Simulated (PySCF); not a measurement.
# [GeH5]− (SMILES [H][Ge-]([H])([H])([H])[H]) at PBE/STO-6G

Aim: the vertical ionisation energy of [GeH5]− at PBE/STO-6G, from 2 runs. The job is set up through a Python script.

The calculation is run with PySCF 2.14.0.

5 further runs of the same task are left out: 5 set aside as unsound or not needed.

## 1. The molecule

The species is [GeH5]− (6 atoms), meant as a singlet with charge -1. As SMILES, `[H][Ge-]([H])([H])([H])[H]`. The shape comes from GFN2-xTB, which is rough for such elements, and wasn't checked as a minimum.

Bond lengths: Ge1–H2 1.762 Å, Ge1–H3 1.782 Å, Ge1–H4 1.515 Å, Ge1–H5 1.514 Å, Ge1–H6 1.514 Å. Angles: H2–Ge1–H3 179.8°, H2–Ge1–H4 90.4°, H2–Ge1–H5 90.0°, H2–Ge1–H6 90.3°, H3–Ge1–H4 89.6°, H3–Ge1–H5 89.8°, H3–Ge1–H6 89.8°, H4–Ge1–H5 120.0°, H4–Ge1–H6 120.0°, H5–Ge1–H6 120.0°.

## 2. The energy at PBE/STO-6G

input.xyz reads:

```xyz
6

Ge     0.000170    -0.001050     0.006590
H     -0.023480    -0.005740     1.768690
H      0.022000     0.009450    -1.774870
H      1.514900     0.010990     0.015670
H     -0.767040     1.304120     0.000050
H     -0.746540    -1.317780    -0.016130
```

run.py reads:

```python
from pyscf import gto, dft

mol = gto.Mole()
mol.atom = 'input.xyz'
mol.basis = 'sto-6g'
mol.charge = -1
mol.verbose = 3
mol.max_memory = 1860
mol.build()

calc0 = dft.RKS(mol)
calc0.xc = 'pbe'
calc0.grids.level = 5
calc0.conv_tol = 1e-10
calc0.kernel()
if not calc0.converged:
    calc0 = calc0.newton().run(calc0.mo_coeff, calc0.mo_occ)

energy = calc0.e_tot
print(f'total energy: {energy:.8f} hartree')
```

Run with:

```
OMP_NUM_THREADS=1 python run.py
```

Standard output:

```text
converged SCF energy = -2068.01600253062
total energy: -2068.01600253 hartree
```

Wall time 4.2 s (1 thread of Arm Neoverse V1, shared host); peak memory 0.21 GiB.

## 3. Doublet neutral GeH5 at the same level

calc.py reads:

```python
from pyscf import gto, dft

mol = gto.Mole()
mol.atom = [
    ('Ge', (0.000170, -0.001050, 0.006590)),
    ('H', (-0.023480, -0.005740, 1.768690)),
    ('H', (0.022000, 0.009450, -1.774870)),
    ('H', (1.514900, 0.010990, 0.015670)),
    ('H', (-0.767040, 1.304120, 0.000050)),
    ('H', (-0.746540, -1.317780, -0.016130)),
]
mol.spin = 1
mol.charge = 0
mol.basis = 'sto-6g'
mol.max_memory = 1860
mol.verbose = 3
mol.build()

calc0 = dft.UKS(mol, xc='pbe')
calc0.grids.level = 5
calc0.conv_tol = 1e-10
calc0.kernel()
if not calc0.converged:
    calc0 = calc0.newton().run(calc0.mo_coeff, calc0.mo_occ)

energy = calc0.e_tot
print('E = %.10f Eh' % energy)
```

Run with:

```
OMP_NUM_THREADS=1 python calc.py
```

Standard output:

```text
WARN: HOMO -0.326338896078249 >= LUMO -0.326338896078253

converged SCF energy = -2068.13911713387  <S^2> = 0.75779605  2S+1 = 2.0077809
E = -2068.1391171339 Eh
```

Wall time 6.3 s (1 thread of Arm Neoverse V1, shared host); peak memory 0.22 GiB.

## 4. Outcome

Level: PBE/STO-6G.

```
                                                              quantity           value
                                         singlet [GeH5]−: total energy  -2068.01600 Eh
                                          singlet [GeH5]−: HOMO energy         8.44 eV
                                          singlet [GeH5]−: LUMO energy        15.18 eV
singlet [GeH5]−: HOMO–LUMO gap (to an unbound level, set by the basis)         6.74 eV
                                    doublet neutral GeH5: total energy  -2068.13912 Eh
                                   doublet neutral GeH5: dipole moment          0.01 D
              doublet neutral GeH5: HOMO energy (highest over α and β)        -2.43 eV
               doublet neutral GeH5: LUMO energy (lowest over α and β)        -1.01 eV
                                            doublet neutral GeH5: ⟨S²⟩           0.758
                   vertical detachment energy (to the doublet neutral)       -3.350 eV
```

What this shows: The species is unbound against losing an electron at this level, by 3.35 eV (−323 kJ/mol); missing correlation or diffuse functions can give that sign where the real anion is bound. In a minimal basis such a difference can be off by several eV, whatever the method. Mulliken charges (singlet [GeH5]−) run from -0.35 on H3 to +0.27 on Ge1. Mulliken charges (doublet neutral GeH5) run from -0.07 on H2 to +0.31 on Ge1.
